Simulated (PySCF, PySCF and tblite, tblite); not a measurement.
# C₈H₁₀: conformers and averaged spectra, part 2 of 4

PySCF and tblite. Atoms count from 0. The steps go on from the part before.

### Step 4. GFN2-xTB relaxation, conformer 5

Job settings and geometry (Å):

```
{"job": {"xc": "GFN2-xTB", "basis": "xTB", "kind": "relax"}, "charge": 0, "multiplicity": 1}
C      1.157800     2.745200     0.428900
C      0.627700     1.785700    -0.072700
C      0.005600     0.594100    -0.678300
C     -1.505100     0.682600    -0.489400
C     -2.347500    -0.304300    -0.105200
C      0.647100    -0.685200    -0.184000
C      1.094700    -1.623100    -1.040200
C      0.811600    -0.870200     1.311600
H      1.613300     3.600200     0.870100
H      0.156900     0.678800    -1.761100
H     -1.945200     1.648900    -0.694200
H     -3.414100    -0.111200    -0.016400
H     -2.013300    -1.311100     0.105500
H      0.998900    -1.511100    -2.114400
H      1.563000    -2.529900    -0.682600
H      1.528700    -0.164800     1.729700
H     -0.147300    -0.730600     1.827600
H      1.158400    -1.887600     1.553400
```

Output:

```text
step      E/eV     max force
  0    -601.03295    1.919
  1    -601.06736    1.531
  2    -601.09923    1.316
  3    -601.09809    1.402
  4    -601.11859    0.263
  5    -601.12618    0.299
  6    -601.13434    0.286
  7    -601.13765    0.247
  8    -601.14056    0.190
  9    -601.14278    0.198
 10    -601.14444    0.110
 11    -601.14553    0.093
 12    -601.14670    0.101
 13    -601.14811    0.151
 14    -601.14952    0.129
 15    -601.15082    0.082
 16    -601.15206    0.076
 17    -601.15322    0.105
 18    -601.15413    0.088
 19    -601.15476    0.053
 20    -601.15533    0.062
 21    -601.15606    0.092
 22    -601.15703    0.111
 23    -601.15806    0.095
 24    -601.15895    0.076
 25    -601.15971    0.077
 26    -601.16044    0.077
 27    -601.16109    0.068
 28    -601.16158    0.052
 29    -601.16194    0.052
 30    -601.16227    0.047
 31    -601.16257    0.044
 32    -601.16277    0.029
 33    -601.16277    0.029
 34    -601.16283    0.025
 35    -601.16291    0.103
 36    -601.16299    0.057
 37    -601.16307    0.051
 38    -601.16319    0.030
 39    -601.16335    0.032
 40    -601.16344    0.032
 41    -601.16361    0.036
 42    -601.16378    0.050
 43    -601.16392    0.045
 44    -601.16402    0.027
 45    -601.16413    0.031
 46    -601.16427    0.040
 47    -601.16441    0.036
 48    -601.16453    0.027
 49    -601.16465    0.026
 50    -601.16481    0.036
 51    -601.16502    0.050
 52    -601.16524    0.051
 53    -601.16543    0.045
 54    -601.16561    0.044
 55    -601.16582    0.049
 56    -601.16602    0.044
 57    -601.16617    0.027
 58    -601.16626    0.021
 59    -601.16633    0.020
 60    -601.16642    0.026
 61    -601.16650    0.023
 62    -601.16657    0.024
 63    -601.16663    0.022
 64    -601.16669    0.022
 65    -601.16676    0.024
 66    -601.16682    0.019
 67    -601.16686    0.015
 68    -601.16690    0.014
 69    -601.16693    0.015
 70    -601.16696    0.010
 71    -601.16698    0.012
 72    -601.16700    0.011
 73    -601.16703    0.015
 74    -601.16706    0.017
 75    -601.16710    0.013
 76    -601.16714    0.015
 77    -601.16717    0.015
 78    -601.16721    0.016
 79    -601.16724    0.013
 80    -601.16726    0.009
 81    -601.16727    0.008
 82    -601.16728    0.008
 83    -601.16730    0.009
 84    -601.16730    0.007
 85    -601.16731    0.005
 86    -601.16731    0.003
```

The energy fell by 0.134 eV, and the atoms moved 0.14 Å (root mean square).

GFN2-xTB relaxation, conformer 6:

Job settings and geometry (Å):

```
{"job": {"xc": "GFN2-xTB", "basis": "xTB", "kind": "relax"}, "charge": 0, "multiplicity": 1}
C      1.408700    -2.341600     0.303000
C      0.915100    -1.320900    -0.139000
C      0.325300    -0.095000    -0.669900
C      1.209900     1.134000    -0.546000
C      2.383800     1.236500     0.109900
C     -1.069400     0.102400    -0.053700
C     -1.316000     0.871400     1.024300
C     -2.179500    -0.624800    -0.737900
H      1.829000    -3.239100     0.692800
H      0.178900    -0.232600    -1.750900
H      0.828700     2.012600    -1.044500
H      2.917200     2.179100     0.113600
H      2.833600     0.408600     0.642900
H     -0.521700     1.395900     1.549700
H     -2.323000     0.982700     1.431900
H     -2.002400    -1.707100    -0.726200
H     -3.151000    -0.455800    -0.252500
H     -2.275900    -0.299800    -1.780700
```

Output:

```text
step      E/eV     max force
  0    -601.02555    1.811
  1    -600.99901    4.585
  2    -601.08560    1.564
  3    -601.09288    1.271
  4    -601.11413    0.232
  5    -601.12148    0.245
  6    -601.13137    0.356
  7    -601.13550    0.191
  8    -601.13864    0.156
  9    -601.14148    0.234
 10    -601.14393    0.207
 11    -601.14590    0.130
 12    -601.14802    0.128
 13    -601.15044    0.210
 14    -601.15282    0.186
 15    -601.15436    0.092
 16    -601.15535    0.076
 17    -601.15627    0.129
 18    -601.15712    0.121
 19    -601.15771    0.059
 20    -601.15818    0.048
 21    -601.15872    0.102
 22    -601.15937    0.129
 23    -601.15994    0.093
 24    -601.16034    0.058
 25    -601.16068    0.057
 26    -601.16112    0.110
 27    -601.16161    0.115
 28    -601.16197    0.068
 29    -601.16220    0.039
 30    -601.16220    0.039
 31    -601.16230    0.035
 32    -601.16259    0.064
 33    -601.16261    0.121
 34    -601.16270    0.037
 35    -601.16277    0.029
 36    -601.16291    0.060
 37    -601.16298    0.034
 38    -601.16304    0.028
 39    -601.16310    0.041
 40    -601.16317    0.045
 41    -601.16322    0.023
 42    -601.16326    0.015
 43    -601.16331    0.042
 44    -601.16338    0.053
 45    -601.16344    0.038
 46    -601.16349    0.015
 47    -601.16353    0.021
 48    -601.16356    0.033
 49    -601.16360    0.028
 50    -601.16363    0.015
 51    -601.16367    0.014
 52    -601.16371    0.032
 53    -601.16376    0.036
 54    -601.16381    0.024
 55    -601.16386    0.019
 56    -601.16391    0.031
 57    -601.16397    0.037
 58    -601.16404    0.028
 59    -601.16410    0.019
 60    -601.16415    0.018
 61    -601.16418    0.022
 62    -601.16420    0.015
 63    -601.16421    0.009
 64    -601.16422    0.011
 65    -601.16424    0.013
 66    -601.16425    0.010
 67    -601.16427    0.010
 68    -601.16428    0.011
 69    -601.16430    0.016
 70    -601.16432    0.014
 71    -601.16435    0.012
 72    -601.16439    0.013
 73    -601.16442    0.015
 74    -601.16445    0.014
 75    -601.16447    0.013
 76    -601.16449    0.012
 77    -601.16452    0.017
 78    -601.16454    0.016
 79    -601.16455    0.010
 80    -601.16456    0.007
 81    -601.16456    0.010
 82    -601.16457    0.014
 83    -601.16458    0.010
 84    -601.16459    0.005
 85    -601.16459    0.005
 86    -601.16460    0.008
 87    -601.16460    0.009
 88    -601.16461    0.005
 89    -601.16461    0.003
```

The energy fell by 0.139 eV, and the atoms moved 0.10 Å (root mean square).

### Step 5. GFN2-xTB relaxation, conformer 7

Job settings and geometry (Å):

```
{"job": {"xc": "GFN2-xTB", "basis": "xTB", "kind": "relax"}, "charge": 0, "multiplicity": 1}
C      0.619900     2.903100    -0.936400
C      0.456200     1.888300    -0.331100
C      0.288500     0.629700     0.453300
C      1.606100    -0.087100     0.505300
C      1.902600    -1.332300     0.091600
C     -0.887700    -0.202900    -0.083800
C     -1.232700    -0.293100    -1.382200
C     -1.657900    -0.938900     0.976600
H      0.748500     3.807000    -1.481900
H      0.026400     0.934000     1.481600
H      2.408400     0.475400     0.974800
H      2.904500    -1.730300     0.197200
H      1.164400    -1.970300    -0.382300
H     -0.677800     0.221200    -2.160300
H     -2.078400    -0.893100    -1.697700
H     -2.117800    -0.236500     1.689700
H     -2.471400    -1.540700     0.544800
H     -1.010600    -1.627300     1.528900
```

Output:

```text
step      E/eV     max force
  0    -601.02838    1.613
  1    -601.03696    3.155
  2    -601.08713    1.260
  3    -601.09538    1.091
  4    -601.11104    0.250
  5    -601.11825    0.205
  6    -601.12499    0.267
  7    -601.12849    0.191
  8    -601.13156    0.163
  9    -601.13380    0.210
 10    -601.13512    0.079
 11    -601.13594    0.084
 12    -601.13695    0.131
 13    -601.13844    0.182
 14    -601.14015    0.162
 15    -601.14180    0.102
 16    -601.14327    0.098
 17    -601.14468    0.134
 18    -601.14595    0.117
 19    -601.14689    0.074
 20    -601.14753    0.061
 21    -601.14813    0.088
 22    -601.14883    0.108
 23    -601.14958    0.089
 24    -601.15028    0.077
 25    -601.15089    0.065
 26    -601.15146    0.055
 27    -601.15197    0.055
 28    -601.15234    0.037
 29    -601.15234    0.037
 30    -601.15248    0.033
 31    -601.15265    0.117
 32    -601.15267    0.140
 33    -601.15278    0.032
 34    -601.15284    0.022
 35    -601.15291    0.038
 36    -601.15298    0.024
 37    -601.15302    0.017
 38    -601.15308    0.028
 39    -601.15313    0.029
 40    -601.15318    0.018
 41    -601.15324    0.021
 42    -601.15331    0.024
 43    -601.15337    0.023
 44    -601.15341    0.016
 45    -601.15345    0.015
 46    -601.15350    0.020
 47    -601.15354    0.020
 48    -601.15358    0.016
 49    -601.15361    0.017
 50    -601.15367    0.025
 51    -601.15375    0.039
 52    -601.15384    0.040
 53    -601.15394    0.028
 54    -601.15404    0.024
 55    -601.15417    0.045
 56    -601.15435    0.056
 57    -601.15453    0.043
 58    -601.15465    0.020
 59    -601.15471    0.017
 60    -601.15475    0.022
 61    -601.15479    0.017
 62    -601.15481    0.009
 63    -601.15482    0.010
 64    -601.15484    0.014
 65    -601.15485    0.014
 66    -601.15487    0.009
 67    -601.15488    0.010
 68    -601.15491    0.016
 69    -601.15494    0.026
 70    -601.15498    0.026
 71    -601.15503    0.016
 72    -601.15507    0.015
 73    -601.15511    0.026
 74    -601.15518    0.032
 75    -601.15524    0.026
 76    -601.15528    0.013
 77    -601.15531    0.013
 78    -601.15534    0.022
 79    -601.15538    0.024
 80    -601.15542    0.017
 81    -601.15545    0.011
 82    -601.15547    0.013
 83    -601.15548    0.016
 84    -601.15550    0.014
 85    -601.15552    0.011
 86    -601.15554    0.008
 87    -601.15555    0.010
 88    -601.15557    0.009
 89    -601.15559    0.009
 90    -601.15560    0.009
 91    -601.15562    0.011
 92    -601.15564    0.012
 93    -601.15567    0.014
 94    -601.15572    0.016
 95    -601.15580    0.021
 96    -601.15589    0.023
 97    -601.15594    0.120
 98    -601.15603    0.021
 99    -601.15608    0.030
100    -601.15617    0.039
101    -601.15622    0.029
102    -601.15628    0.020
103    -601.15632    0.011
104    -601.15634    0.011
105    -601.15636    0.012
106    -601.15638    0.010
107    -601.15639    0.011
108    -601.15641    0.009
109    -601.15643    0.011
110    -601.15644    0.011
111    -601.15646    0.009
112    -601.15647    0.007
113    -601.15648    0.012
114    -601.15650    0.013
115    -601.15651    0.007
116    -601.15652    0.007
117    -601.15652    0.007
118    -601.15654    0.011
119    -601.15655    0.010
120    -601.15656    0.010
121    -601.15657    0.009
122    -601.15658    0.010
123    -601.15659    0.012
124    -601.15660    0.010
125    -601.15661    0.007
126    -601.15662    0.005
127    -601.15662    0.005
```

Gain 0.128 eV; displacement 0.16 Å root mean square.

### Step 6. Shieldings, conformer 1: PBE0/pcSseg-1

Job settings and geometry (Å):

```
{"job": {"xc": "PBE0", "basis": "pcSseg-1", "kind": "nmr", "pop": true}, "charge": 0, "multiplicity": 1}
C      1.083650     2.381253     0.745873
C      0.761725     1.228664     0.749837
C      0.335128    -0.160087     0.753827
C      1.212381    -1.046808    -0.095319
C      2.219338    -0.637711    -0.842161
C     -1.103451    -0.254525     0.272990
C     -2.061187    -0.736210     1.046510
C     -1.339377     0.224555    -1.124328
H      1.376273     3.388713     0.750317
H      0.382371    -0.526735     1.788381
H      0.935857    -2.093100    -0.057534
H      2.804852    -1.324696    -1.429624
H      2.501111     0.401121    -0.890088
H     -1.874082    -1.075403     2.051963
H     -3.080368    -0.808626     0.705146
H     -2.389645     0.145187    -1.391803
H     -1.024700     1.263363    -1.218271
H     -0.748636    -0.362638    -1.827373
```

Output:

```text
coarse grid: 14888 points
cycle   1  E = -310.2139521586  dE =  1.029e+00  |g| = 4.805e-01  |ddm| = 3.968e+00
cycle   2  E = -310.2209873221  dE = -7.035e-03  |g| = 4.611e-01  |ddm| = 9.587e-01
cycle   3  E = -310.2736714764  dE = -5.268e-02  |g| = 8.528e-02  |ddm| = 4.464e-01
cycle   4  E = -310.2749271106  dE = -1.256e-03  |g| = 4.983e-02  |ddm| = 1.211e-01
cycle   5  E = -310.2755162248  dE = -5.891e-04  |g| = 1.437e-02  |ddm| = 4.718e-02
cycle   6  E = -310.2755593257  dE = -4.310e-05  |g| = 5.025e-03  |ddm| = 1.374e-02
cycle   7  E = -310.2755652898  dE = -5.964e-06  |g| = 9.983e-04  |ddm| = 4.255e-03
final grid: 143384 points
cycle   8  E = -310.3260598056  dE = -4.928e-05  |g| = 7.876e-03  |ddm| = 5.851e-02
cycle   9  E = -310.3260565351  dE =  3.271e-06  |g| = 8.669e-03  |ddm| = 1.617e-02
cycle  10  E = -310.3260754601  dE = -1.893e-05  |g| = 2.193e-03  |ddm| = 9.387e-03
cycle  11  E = -310.3260766243  dE = -1.164e-06  |g| = 3.656e-04  |ddm| = 1.951e-03
cycle  12  E = -310.3260766451  dE = -2.083e-08  |g| = 2.258e-04  |ddm| = 4.306e-04
cycle  13  E = -310.3260766573  dE = -1.219e-08  |g| = 4.332e-05  |ddm| = 1.792e-04
cycle  14  E = -310.3260766578  dE = -4.538e-10  |g| = 9.325e-06  |ddm| = 4.885e-05
converged SCF energy = -310.3260766578

GIAO shielding tensors (ppm)
atom      isotropic    diamagn.    paramagn.     s11        s22        s33       span
  0 C      104.913     258.795    -153.882     34.276     39.084    241.379    207.103
  1 C       99.861     265.340    -165.479      0.512      4.546    294.523    294.011
  2 C      139.428     240.686    -101.258    128.778    139.283    150.223     21.445
  3 C       41.930     256.094    -214.164    -77.175     51.395    151.572    228.747
  4 C       62.429     253.249    -190.821    -53.319     70.621    169.984    223.303
  5 C       33.422     261.576    -228.154    -90.113     35.638    154.740    244.853
  6 C       68.211     251.227    -183.016    -31.295     94.165    141.763    173.058
  7 C      166.060     245.961     -79.901    154.946    157.888    185.345     30.399
  8 H       29.858      34.857      -5.000     24.776     24.964     39.834     15.057
  9 H       27.734      30.700      -2.966     24.544     26.357     32.302      7.758
 10 H       25.851      31.673      -5.822     23.481     25.570     28.502      5.020
 11 H       26.067      28.414      -2.347     23.339     25.395     29.467      6.128
 12 H       25.545      31.111      -5.566     22.569     24.232     29.835      7.266
 13 H       26.503      31.261      -4.758     23.134     25.314     31.061      7.927
 14 H       26.558      30.300      -3.742     23.791     24.967     30.915      7.124
 15 H       30.185      29.767       0.418     26.149     28.596     35.811      9.662
 16 H       29.407      29.665      -0.258     24.283     30.138     33.800      9.516
 17 H       29.800      29.675       0.125     24.780     30.284     34.335      9.555
```

Run time: 21 s. Hardware: 1 thread of Arm Neoverse V2, shared host; peak memory 0.84 GiB.

In short: HOMO -7.40 eV, LUMO -0.11 eV; dipole 0.45 D.

(Continued in part 3 of 4.)
